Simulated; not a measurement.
**BeI2: a single-point run**

The task is a single-point run on BeI2. The structure is shown as the input types it. The cell is built on a prototype (3R-MoS2 type) and needn't be the phase found in nature.

Method: density functional or hybrid calculation with the settings of its input, plane waves (as first typed).

**1. The structure to begin with**

It takes space group R3m (No. 160, trigonal). Conventional cell: a = 3.785 Å, b = 3.785 Å, c = 21.010 Å, α = 90.00°, β = 90.00°, γ = 120.00°. Be (site symmetry 3m) is surrounded by 6 I at 2.77 Å. I (site symmetry 3m) has 3 Be at 2.77 Å as nearest neighbours.

Structure file:

```cif
data_structure
_symmetry_space_group_name_H-M 'P 1'
_symmetry_Int_Tables_number 1
_cell_length_a 7.3362
_cell_length_b 7.3362
_cell_length_c 7.3362
_cell_angle_alpha 29.897
_cell_angle_beta 29.897
_cell_angle_gamma 29.897
_cell_volume 86.88
loop_
_atom_site_label
_atom_site_type_symbol
_atom_site_fract_x
_atom_site_fract_y
_atom_site_fract_z
_atom_site_occupancy
Be1 Be 0.00001 0.00001 0.00001 1
I1 I 0.41411 0.41411 0.41411 1
I2 I 0.25255 0.25255 0.25255 1
```

**2. The calculation**

Input file input.yaml:

```yaml
crystal:
  lattice:
    - [1.8923738977, 1.0925625793, 7.0032198839]
    - [-1.8923738977, 1.0925625793, 7.0032198839]
    - [0.0, -2.1851251585, 7.0032198839]
  atoms:
    - { symbol: Be, position: [6.6448e-06, 6.6448e-06, 6.6448e-06] }
    - { symbol: I, position: [0.414111934, 0.414111934, 0.414111934] }
    - { symbol: I, position: [0.2525480878, 0.2525480878, 0.2525480878] }
kpoints:
  mp_grid: { grid: [6, 6, 6] }
hamiltonian:
  xc: pbe
scf:
  occupations: { method: fixed }
  n_extra_bands: 4
  max_iter: 89
output:
  forces: true
  stress: true
  eigenvalues: true
basis:
  ecutrho_ratio: 2
```

Started as:

```
dft run input.yaml --threads 4 --pin off --max-ram 3686MiB --backend cpu --events-out ev --progress --plain --runs-dir out
```

**Question.** How will this run end, and is anything wrong with its input?

The run converged and reported no error, with warnings (cutoff below recommended). Its log warns: «basis.ecutrho_ratio = 2 (ecutrho = 840 eV) is below the records' recommended 1680 eV»

In the input, basis.ecutrho_ratio is 2. The density cutoff must be at least four times the energy cutoff of the waves.

Run again and compare: delete basis.ecutrho_ratio (the default then holds).

Cost: the run behind this (3 atoms in its input) took 3.3 s (wall time) on 4 threads (processor not recorded). The program was a development build.
